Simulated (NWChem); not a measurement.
```
        SMILES  formula       geometry optimised at
-  -----------  -------  --------------------------
A     ClC1CCC1   C4H7Cl  B3LYP/6-31G* (spherical d)
B       CCCC#C     C5H8               PBE0/def2-SVP
C  C#CC(F)(F)F    C3HF3               PBE0/def2-SVP
D   C(=O)N(C)C   C3H7NO  B3LYP/6-31G* (spherical d)
```

Task: Rank by dipole moment, lowest first, as NWChem gives it at B3LYP/6-31G*. Flexible species stand in one conformer each, which need not be the lowest.

Result: B (0.73 D), C (2.08 D), A (2.42 D), D (3.82 D)
